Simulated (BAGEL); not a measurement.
**HF/3-21G (density fitting with qzvpp-jkfit) run of C2H6MgO (SMILES C[O][Mg][CH3])**

What is the vertical ionisation energy of C2H6MgO at HF/3-21G (density fitting with qzvpp-jkfit)? 

Program for the calculation: BAGEL 1.2.2.

7 further runs of the same task are left out: 1 that didn't finish, 6 set aside as unsound or not needed. Runs told in other sessions of the task aren't counted.

### Step 1. The structure to begin with

C2H6MgO has 10 atoms, charge 0, and is taken as a singlet. As SMILES, `C[O][Mg][CH3]`. The shape is that of a PBE0-D4/def2-TZVP optimisation.

Bond lengths: C1–O2 1.375 Å, O2–Mg3 1.767 Å, Mg3–C4 2.073 Å, C1–H5 1.100 Å, C1–H6 1.100 Å, C1–H7 1.100 Å, C4–H8 1.094 Å, C4–H9 1.094 Å, C4–H10 1.094 Å. Some angles: C1–O2–Mg3 179.9°, O2–Mg3–C4 180.0°, O2–C1–H5 111.9°, O2–C1–H6 111.9°, O2–C1–H7 111.9°, Mg3–C4–H8 111.6°, Mg3–C4–H9 111.6°, Mg3–C4–H10 111.6°, H5–C1–H6 107.0°, H5–C1–H7 106.9°.

### Step 2. The energy at HF/3-21G (density fitting with qzvpp-jkfit)

input.json

```json
{ "bagel": [

{
  "title": "molecule",
  "basis": "3-21g",
  "df_basis": "qzvpp-jkfit",
  "angstrom": true,
  "geometry": [
    { "atom": "C", "xyz": [   -0.666200,    2.049300,   -1.323400 ] },
    { "atom": "O", "xyz": [   -0.298700,    0.935600,   -0.605700 ] },
    { "atom": "Mg", "xyz": [    0.170900,   -0.496600,    0.317100 ] },
    { "atom": "C", "xyz": [    0.721100,   -2.176400,    1.399300 ] },
    { "atom": "H", "xyz": [   -1.152500,    1.782700,   -2.273700 ] },
    { "atom": "H", "xyz": [   -1.374400,    2.680800,   -0.766500 ] },
    { "atom": "H", "xyz": [    0.199700,    2.680800,   -1.572300 ] },
    { "atom": "H", "xyz": [    0.376600,   -3.096100,    0.917000 ] },
    { "atom": "H", "xyz": [    0.298900,   -2.160600,    2.408600 ] },
    { "atom": "H", "xyz": [    1.807800,   -2.250600,    1.502500 ] }
  ]
},
{ "title": "hf", "charge": 0 },
{ "title": "print", "file": "orbitals.molden", "orbitals": true }

]}
```

Command:

```bash
$ BAGEL_NUM_THREADS=1 BAGEL input.json > input.out
```

The program printed:

```text
* using 1 threads per process

  ===============================================================
  ===============================================================

  *** Geometry ***

  { "atom" : "C", "xyz" : [     -1.258936,      3.872616,     -2.500864 ] },
  { "atom" : "O", "xyz" : [     -0.564461,      1.768028,     -1.144607 ] },
  { "atom" : "Mg", "xyz" : [      0.322954,     -0.938438,      0.599232 ] },
  { "atom" : "C", "xyz" : [      1.362682,     -4.112800,      2.644294 ] },
  { "atom" : "H", "xyz" : [     -2.177909,      3.368815,     -4.296670 ] },
  { "atom" : "H", "xyz" : [     -2.597240,      5.065978,     -1.448475 ] },
  { "atom" : "H", "xyz" : [      0.377378,      5.065978,     -2.971216 ] },
  { "atom" : "H", "xyz" : [      0.711671,     -5.850781,      1.732879 ] },
  { "atom" : "H", "xyz" : [      0.564839,     -4.082942,      4.551594 ] },
  { "atom" : "H", "xyz" : [      3.416247,     -4.253018,      2.839314 ] },

  Number of auxiliary basis functions:      447

  Since a DF basis is specified, we compute 2- and 3-index integrals:
    o Being stored without compression. Storage requirement is 0.010 GB

  Number of basis functions:       52
  Number of electrons      :       38

    * METHOD: MOLECULE                             0.12

  *** RHF ***

  === Nuclear Repulsion ===
   132.6219822554

      * DIIS with orbital gradients will be used.

  === RHF iteration (3-21g) ===
      0       -351.58457822          0.02745828           0.02
      1       -351.68436179          0.01704346           0.02
      2       -351.73512395          0.00185370           0.02
      3       -351.73605885          0.00060674           0.02
      4       -351.73614337          0.00009104           0.03
      5       -351.73615022          0.00002712           0.02
      6       -351.73615077          0.00000719           0.02
      7       -351.73615080          0.00000228           0.02
      8       -351.73615080          0.00000034           0.02
      9       -351.73615080          0.00000012           0.02
     10       -351.73615080          0.00000005           0.02
     11       -351.73615080          0.00000001           0.02
    * SCF iteration converged.

    * Permanent dipole moment:
           (    0.001391,    -0.002440,     0.001483) a.u.

    * METHOD: HF                                   0.36

    * METHOD: PRINT                                0.01

  ===============================================================
```

It took 0.62 s on 1 thread of Arm Neoverse V2, shared host.

### Step 3. The doublet cation at the same level

hf.json

```json
{ "bagel" : [

{
  "title" : "molecule",
  "basis" : "3-21g",
  "df_basis" : "qzvpp-jkfit",
  "angstrom" : true,
  "geometry" : [
    { "atom" : "C", "xyz" : [   -0.666200,    2.049300,   -1.323400 ] },
    { "atom" : "O", "xyz" : [   -0.298700,    0.935600,   -0.605700 ] },
    { "atom" : "Mg", "xyz" : [    0.170900,   -0.496600,    0.317100 ] },
    { "atom" : "C", "xyz" : [    0.721100,   -2.176400,    1.399300 ] },
    { "atom" : "H", "xyz" : [   -1.152500,    1.782700,   -2.273700 ] },
    { "atom" : "H", "xyz" : [   -1.374400,    2.680800,   -0.766500 ] },
    { "atom" : "H", "xyz" : [    0.199700,    2.680800,   -1.572300 ] },
    { "atom" : "H", "xyz" : [    0.376600,   -3.096100,    0.917000 ] },
    { "atom" : "H", "xyz" : [    0.298900,   -2.160600,    2.408600 ] },
    { "atom" : "H", "xyz" : [    1.807800,   -2.250600,    1.502500 ] }
  ]
},
{ "title" : "uhf", "charge" : 1, "nopen" : 1 },
{ "title" : "print", "file" : "orbitals.molden", "orbitals" : true }

]}
```

Command:

```bash
$ BAGEL_NUM_THREADS=1 BAGEL hf.json > hf.out
```

The program printed:

```text
* using 1 threads per process

  ===============================================================
  ===============================================================

  *** Geometry ***

  { "atom" : "C", "xyz" : [     -1.258936,      3.872616,     -2.500864 ] },
  { "atom" : "O", "xyz" : [     -0.564461,      1.768028,     -1.144607 ] },
  { "atom" : "Mg", "xyz" : [      0.322954,     -0.938438,      0.599232 ] },
  { "atom" : "C", "xyz" : [      1.362682,     -4.112800,      2.644294 ] },
  { "atom" : "H", "xyz" : [     -2.177909,      3.368815,     -4.296670 ] },
  { "atom" : "H", "xyz" : [     -2.597240,      5.065978,     -1.448475 ] },
  { "atom" : "H", "xyz" : [      0.377378,      5.065978,     -2.971216 ] },
  { "atom" : "H", "xyz" : [      0.711671,     -5.850781,      1.732879 ] },
  { "atom" : "H", "xyz" : [      0.564839,     -4.082942,      4.551594 ] },
  { "atom" : "H", "xyz" : [      3.416247,     -4.253018,      2.839314 ] },

  Number of auxiliary basis functions:      447

  Since a DF basis is specified, we compute 2- and 3-index integrals:
    o Being stored without compression. Storage requirement is 0.010 GB

  Number of basis functions:       52
  Number of electrons      :       38

    * METHOD: MOLECULE                             0.12

  *** Open-shell HF ***

  === Nuclear Repulsion ===
   132.6219822554

      * DIIS with orbital gradients will be used.

  === UHF iteration (3-21g) ===
      0       -351.27283779          0.04965024           0.05
      1       -351.36630674          0.03652919           0.05
      2       -351.39719950          0.02528916           0.05
      3       -351.42476823          0.00118289           0.05
      4       -351.42510021          0.00046218           0.05
      5       -351.42516781          0.00018548           0.05
      6       -351.42519788          0.00005480           0.05
      7       -351.42520374          0.00001810           0.05
      8       -351.42520489          0.00000839           0.05
      9       -351.42520517          0.00000299           0.05
     10       -351.42520521          0.00000083           0.05
     11       -351.42520522          0.00000033           0.05
     12       -351.42520522          0.00000013           0.05
     13       -351.42520522          0.00000007           0.05
     14       -351.42520522          0.00000003           0.05
     15       -351.42520522          0.00000002           0.05
     16       -351.42520522          0.00000001           0.05
    * SCF iteration converged.

    * S^2 (UHF) is 0.7544

    * Permanent dipole moment:
           (   -0.979208,     2.986283,    -1.924176) a.u.

    * METHOD: UHF                                  0.87

    * METHOD: PRINT                                0.01

  ===============================================================
```

Run time: 1.1 s. Hardware: 1 thread of Arm Neoverse V2, shared host.

### Step 4. Summary of results

Level: HF/3-21G (density fitting with qzvpp-jkfit).

| quantity | value |
| --- | --- |
| singlet C2H6MgO: total energy | -351.73615 Eh |
| singlet C2H6MgO: dipole moment | 0.01 D |
| singlet C2H6MgO: HOMO energy | -9.89 eV |
| singlet C2H6MgO: LUMO energy | 2.18 eV |
| singlet C2H6MgO: HOMO–LUMO gap | 12.07 eV |
| doublet cation: total energy | -351.42521 Eh |
| doublet cation: ⟨S²⟩ | 0.754 |
| vertical ionisation energy (to the doublet cation) | 8.461 eV |

What this shows: The vertical ionisation energy comes to 8.46 eV (816 kJ/mol). The negative HOMO energy of the first species, 9.89 eV, lies 1.43 eV above that difference.
